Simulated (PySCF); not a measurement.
# RhBr₆ (-3): ligand-field states, spin distribution, part 2 of 2

PySCF 2.14.0. Atoms count from 0.

## (6) Ligand-field states: state-averaged CASSCF (basis x2c-TZVPall) in water

Job settings and geometry (Å):

```
{"job": {"kind": "lf", "basis": "x2c-TZVPall", "nevpt": true, "solvent": "water"}, "charge": -3, "metal": "Rh", "open_shell": "d6"}
Rh     0.000000     0.000000     0.000000
Br     2.524915     0.000000    -0.000000
Br    -2.524915    -0.000000     0.000000
Br    -0.000000     2.524915    -0.000000
Br     0.000000    -2.524915     0.000000
Br     0.000000    -0.000000     2.524915
Br    -0.000000     0.000000    -2.524915
```

Level: state-averaged CASSCF of the metal d shell, SC-NEVPT2 on the averaged canonical orbitals, state-interaction spin-orbit coupling.

Output:

```text
basis functions 351, electrons 258, active (6e, 5o)
stage 1: DIIS on the effective Fock matrix, level shift 0.30
cycle   1  E = -20402.2489181755  dE = -2.040e+04  max|g| = 1.874e+00
cycle   2  E = -20406.5329830541  dE = -4.284e+00  max|g| = 1.104e+00
cycle   3  E = -20408.0769105467  dE = -1.544e+00  max|g| = 7.683e-01
cycle   4  E = -20408.3559447290  dE = -2.790e-01  max|g| = 1.982e-01
cycle   5  E = -20408.4055167458  dE = -4.957e-02  max|g| = 5.012e-02
cycle   6  E = -20408.4089997811  dE = -3.483e-03  max|g| = 3.288e-02
cycle   7  E = -20408.4124729672  dE = -3.473e-03  max|g| = 1.052e-02
cycle   8  E = -20408.4127781254  dE = -3.052e-04  max|g| = 4.628e-03
cycle   9  E = -20408.4128355058  dE = -5.738e-05  max|g| = 2.291e-03
cycle  10  E = -20408.4128431748  dE = -7.669e-06  max|g| = 1.996e-03
cycle  11  E = -20408.4128488052  dE = -5.630e-06  max|g| = 9.326e-04
cycle  12  E = -20408.4128505005  dE = -1.695e-06  max|g| = 4.857e-04
cycle  13  E = -20408.4128511000  dE = -5.995e-07  max|g| = 3.437e-04
cycle  14  E = -20408.4128512198  dE = -1.198e-07  max|g| = 2.767e-04
cycle  15  E = -20408.4128513347  dE = -1.149e-07  max|g| = 2.607e-04
cycle  16  E = -20408.4128512980  dE =  3.675e-08  max|g| = 2.983e-04
cycle  17  E = -20408.4128512610  dE =  3.698e-08  max|g| = 3.084e-04
cycle  18  E = -20408.4128510791  dE =  1.819e-07  max|g| = 4.045e-04
cycle  19  E = -20408.4128507938  dE =  2.853e-07  max|g| = 5.078e-04
cycle  20  E = -20408.4128502139  dE =  5.800e-07  max|g| = 6.707e-04
cycle  21  E = -20408.4128492385  dE =  9.754e-07  max|g| = 8.788e-04
cycle  22  E = -20408.4128475110  dE =  1.727e-06  max|g| = 1.159e-03
cycle  23  E = -20408.4128444583  dE =  3.053e-06  max|g| = 1.428e-03
cycle  24  E = -20408.4128388672  dE =  5.591e-06  max|g| = 1.852e-03
cycle  25  E = -20408.4128273235  dE =  1.154e-05  max|g| = 2.184e-03
cycle  26  E = -20408.4127957202  dE =  3.160e-05  max|g| = 3.199e-03
stage 2: quasi-Newton rotations from the point of smallest gradient
cycle  28  E = -20408.4128513476  dE = -1.283e-08  max|g| = 3.883e-04
cycle  29  E = -20408.4128515741  dE = -2.266e-07  max|g| = 4.850e-05
cycle  30  E = -20408.4128515779  dE = -3.783e-09  max|g| = 1.562e-05
cycle  31  E = -20408.4128515784  dE = -4.693e-10  max|g| = 4.042e-06
converged average energy = -20408.4128515784

 mult deg   label        CASSCF/cm-1   NEVPT2/cm-1
   1   1   1A1g                0.0           0.0
   3   3   3T1g             6209.2       21756.6
   3   3   3T2g            10215.2       25761.4
   1   3   1T1g            11376.2       26489.0
   1   3   1T2g            18762.5       33988.0
   5   3   5T2g             8386.5       35499.0
   3   3   3T1g            20311.8       45092.1
   3   3   3T2g            21384.8       46156.9
   3   3   3T2g            25736.3       48803.8
   3   3   3T1g            25057.6       50300.0
   3   2   3Eg             25560.9       50771.3
   1   3   1T2g            27669.2       51241.4
   1   2   1Eg             28098.4       52539.2
   1   1   1A1g            29375.1       53749.7
   1   3   1T2g            33558.5       55847.9
   1   3   1T1g            33072.6       56869.7
   3   3   3T1g            35535.8       56949.8
   1   1   1A2g            33759.0       57194.8
   5   2   5Eg             25324.1       57942.1
   3   1   3A2g            35659.2       61951.9
   1   2   1Eg             41186.0       63618.6
   1   3   1T2g            42815.5       65951.5
   3   2   3Eg             38424.4       68053.0
   1   2   1Eg             46696.6       71824.6
   3   3   3T1g            42444.1       71839.8
   3   3   3T2g            42988.6       72888.7
   3   1   3A1g            43443.8       73303.8
   3   2   3Eg             45765.6       74300.8
   1   3   1T2g            50106.0       75777.1
   3   1   3A2g            51833.6       75985.7
   1   1   1A1g            49485.4       76321.2
   1   1   1A2g            49168.1       77130.0
   1   3   1T1g            51467.2       78711.4
   1   2   1Eg             63185.4       80627.8
   1   1   1A1g            64483.8       83025.8
   3   3   3T2g            58396.4       83216.5
   3   3   3T1g            58562.7       84340.7
   1   3   1T1g            64408.0       87772.3
   1   3   1T2g            63200.1       89879.0
   3   3   3T1g            67860.9       95864.3
   1   3   1T2g            83074.7      104243.5
   1   2   1Eg             77971.3      104595.1
   1   1   1A1g            99463.8      114444.4

spin-orbit levels / cm-1
      0.00  x1  1A1g 0.99
  21151.78  x2  3T1g 0.94 3T2g 0.05
  21272.65  x3  3T1g 0.98
  22028.85  x3  3T1g 0.92 3T2g 0.05
  22668.82  x1  3T1g 0.98
  24952.14  x3  3T2g 0.70 1T1g 0.23 3T1g 0.07
  25620.02  x2  3T2g 0.94 3T1g 0.05
  26324.69  x3  3T2g 0.98
  26712.70  x1  3T2g 1.00
  27178.57  x3  1T1g 0.75 3T2g 0.25
  34060.55  x3  1T2g 0.98
  34628.75  x3  5T2g 0.99
  35360.27  x3  5T2g 0.99
  35364.07  x2  5T2g 0.99
  36282.21  x3  5T2g 0.99
  36292.51  x3  5T2g 0.99
  36305.42  x1  5T2g 0.98
  44593.31  x2  3T1g 0.78 3T2g 0.19
  44998.49  x3  3T1g 0.89 3T2g 0.11
  45108.22  x3  3T1g 0.87 3T2g 0.12
  45199.40  x1  3T1g 0.97
  46196.95  x1  3T2g 0.96 3T2g 0.04
  46230.05  x3  3T2g 0.85 3T1g 0.10
  46396.79  x3  3T2g 0.86 3T1g 0.11
  46561.94  x2  3T2g 0.78 3T1g 0.20
  48594.67  x2  3T2g 0.85 3T1g 0.10
```

It took 2.3 min on 1 thread of AMD EPYC 9R45, shared host; peak memory 1.2 GiB.

Warnings kept with the result: strongly covalent, metal-shell active space is small for this complex.

In short:

```csv
quantity,value
spin-orbit constant ζ,945 cm⁻¹
```

Powder susceptibility:

```csv
T (K),χT (cm³ K/mol),μ(eff)
2,0.000,0.03
20,0.001,0.10
100,0.006,0.23
300,0.019,0.40
```

## (7) Ligand-field states: state-averaged CASSCF (avg hs) in water

The job, as its differences from that of step 6:

```diff
@@ -1,2 +1,2 @@
-{"job": {"kind": "lf", "basis": "x2c-TZVPall", "nevpt": true, "solvent": "water"}, "charge": -3, "metal": "Rh", "open_shell": "d6"}
+{"job": {"kind": "lf", "basis": {"metal": "x2c-TZVPall", "ligand": "x2c-SVPall"}, "nevpt": true, "solvent": "water", "avg": "hs"}, "charge": -3, "metal": "Rh", "open_shell": "d6"}
 Rh     0.000000     0.000000     0.000000
```

Method: state-averaged CASSCF of the metal d shell, SC-NEVPT2 on the averaged canonical orbitals, state-interaction spin-orbit coupling.

Output:

```text
basis functions 255, electrons 258, active (6e, 5o)
stage 1: DIIS on the effective Fock matrix, level shift 0.30
cycle   1  E = -20401.7680150665  dE = -2.040e+04  max|g| = 1.717e+00
cycle   2  E = -20404.8837931434  dE = -3.116e+00  max|g| = 1.055e+00
cycle   3  E = -20405.7066152981  dE = -8.228e-01  max|g| = 3.999e-01
cycle   4  E = -20405.7171716231  dE = -1.056e-02  max|g| = 1.502e-01
cycle   5  E = -20405.7520249704  dE = -3.485e-02  max|g| = 6.072e-02
cycle   6  E = -20405.7506665325  dE =  1.358e-03  max|g| = 5.104e-02
cycle   7  E = -20405.7583940880  dE = -7.728e-03  max|g| = 1.309e-02
cycle   8  E = -20405.7574813497  dE =  9.127e-04  max|g| = 1.635e-02
cycle   9  E = -20405.7533628890  dE =  4.118e-03  max|g| = 3.880e-02
cycle  10  E = -20405.7280287126  dE =  2.533e-02  max|g| = 7.172e-02
cycle  11  E = -20405.6242779864  dE =  1.038e-01  max|g| = 1.680e-01
cycle  12  E = -20405.4118152758  dE =  2.125e-01  max|g| = 2.905e-01
cycle  13  E = -20405.1991507685  dE =  2.127e-01  max|g| = 3.898e-01
cycle  14  E = -20404.9815878642  dE =  2.176e-01  max|g| = 5.527e-01
cycle  15  E = -20404.8629199157  dE =  1.187e-01  max|g| = 6.177e-01
stage 2: quasi-Newton rotations from the point of smallest gradient
cycle  17  E = -20405.7585180193  dE = -1.239e-04  max|g| = 1.204e-02
cycle  18  E = -20405.7587202993  dE = -2.023e-04  max|g| = 1.101e-03
cycle  19  E = -20405.7587249289  dE = -4.630e-06  max|g| = 4.903e-04
cycle  20  E = -20405.7587255490  dE = -6.201e-07  max|g| = 2.092e-04
cycle  21  E = -20405.7587255915  dE = -4.252e-08  max|g| = 5.879e-05
cycle  22  E = -20405.7587255949  dE = -3.387e-09  max|g| = 7.834e-06
converged average energy = -20405.7587255949

 mult deg   label        CASSCF/cm-1   NEVPT2/cm-1
   1   1   1A1g                0.0           0.0
   3   3   3T1g             5977.2       21879.6
   3   3   3T2g            10129.4       26210.3
   1   3   1T1g            11677.1       26953.3
   1   3   1T2g            19500.7       35005.0
   5   3   5T2g             7389.5       35275.4
   3   3   3T1g            20329.9       45662.5
   3   3   3T2g            21585.4       46714.2
   3   3   3T2g            26325.1       49614.4
   3   3   3T1g            25568.3       50958.6
   3   2   3Eg             26064.0       51450.2
   1   3   1T2g            28507.3       52117.9
   1   2   1Eg             28816.2       53490.3
   1   1   1A1g            30207.8       54750.1
   1   3   1T2g            34915.9       57025.1
   1   3   1T1g            34085.5       58132.0
   5   2   5Eg             24582.2       58257.3
   1   1   1A2g            34754.4       58532.1
   3   3   3T1g            36477.3       58665.3
   3   1   3A2g            36595.6       63206.6
   1   2   1Eg             42746.0       65355.6
   1   3   1T2g            44278.9       67963.5
   3   2   3Eg             38988.7       69012.7
   3   3   3T1g            43335.0       72799.7
   1   2   1Eg             48153.5       73465.4
   3   3   3T2g            43897.3       74036.9
   3   1   3A1g            44364.4       74542.5
   3   2   3Eg             46975.2       75610.9
   1   3   1T2g            51877.4       77096.6
   3   1   3A2g            54069.6       77470.4
   1   1   1A1g            51126.5       78069.7
   1   1   1A2g            50729.4       78579.2
   1   3   1T1g            53283.4       80245.2
   1   2   1Eg             66504.6       83088.9
   3   3   3T2g            60596.6       85104.1
   1   1   1A1g            67553.7       85892.8
   3   3   3T1g            60649.2       86419.3
   1   3   1T1g            67180.0       89972.3
   1   3   1T2g            65514.7       92248.5
   3   3   3T1g            69884.4       97642.2
   1   3   1T2g            86811.5      106714.1
   1   2   1Eg             80685.5      107008.0
   1   1   1A1g           104506.0      117615.8

spin-orbit levels / cm-1
      0.00  x1  1A1g 0.99
  21269.78  x2  3T1g 0.94 3T2g 0.05
  21390.31  x3  3T1g 0.98
  22185.98  x3  3T1g 0.93 3T2g 0.04
  22846.75  x1  3T1g 0.97
  25338.56  x3  3T2g 0.70 1T1g 0.23 3T1g 0.06
  26050.07  x2  3T2g 0.94 3T1g 0.05
  26811.35  x3  3T2g 0.98
  27236.41  x1  3T2g 1.00
  27697.32  x3  1T1g 0.74 3T2g 0.25
  34433.95  x3  5T2g 0.99
  35085.05  x3  1T2g 0.98
  35185.84  x3  5T2g 0.99
  35191.12  x2  5T2g 0.98
  36119.78  x3  5T2g 0.99
  36134.73  x3  5T2g 0.98
  36153.56  x1  5T2g 0.98
  45173.62  x2  3T1g 0.76 3T2g 0.21
  45598.89  x3  3T1g 0.88 3T2g 0.11
  45692.41  x3  3T1g 0.85 3T2g 0.13
  45788.27  x1  3T1g 0.97
  46856.38  x1  3T2g 0.96 3T2g 0.04
  46864.77  x3  3T2g 0.85 3T1g 0.11
  46982.21  x3  3T2g 0.85 3T1g 0.13
  47155.43  x2  3T2g 0.76 3T1g 0.21
  49412.54  x2  3T2g 0.83 3T1g 0.12
```

Run time: 51 s. Hardware: 1 thread of AMD EPYC 9R45, shared host; peak memory 1.3 GiB.

Warnings kept with the result: strongly covalent, metal-shell active space is small for this complex.

In short:

```csv
quantity,value
spin-orbit constant ζ,1030 cm⁻¹
```

Powder susceptibility:

```csv
T (K),χT (cm³ K/mol),μ(eff)
2,0.000,0.04
20,0.002,0.11
100,0.008,0.25
300,0.023,0.43
```

## (8) The runs side by side

From the NEVPT2 states (cm⁻¹; the spread is that of the fitted one-electron ligand-field levels):

```csv
step,setting,ground state,next state,orbital spread,Racah B,ζ,"μ(eff), 300 K"
3,as given,1A1g,3T1g at 21631,23032,626,944,0.40
6,basis x2c-TZVPall,1A1g,3T1g at 21757,22782,615,945,0.40
7,avg hs,1A1g,3T1g at 21880,23114,652,1030,0.43
```

## (9) Summary of results

What follows sums up all 2 parts.

```
                                                         quantity                 value
                                                      point group                    Oh
                             rotational constants (main isotopes)  0.25, 0.25, 0.25 GHz
   spin-orbit constant ζ (step 3, state-averaged CASSCF in water)              944 cm⁻¹
ground multiplicity, μ(eff) at 300 K (step 3, 6 donors at 2.52 Å)            1, 0.40 μB
ground multiplicity, μ(eff) at 300 K (step 6, 6 donors at 2.52 Å)            1, 0.40 μB
ground multiplicity, μ(eff) at 300 K (step 7, 6 donors at 2.52 Å)            1, 0.43 μB
```

What this shows: Over 16 steps the energy fell by 0.040 eV; of the close pairs, Rh0–Br5 changed most, 2.500 to 2.525 Å. No frequency check was run at this level, so the end point may be a saddle. In step 3, χT goes from 0.00 at 2 K to 0.02 cm³ K/mol at 300 K: the ground level is non-magnetic, and only a small temperature-independent term remains. The bonding is strongly covalent, and an active space of the metal's shell alone is small for it, so these values are rough.
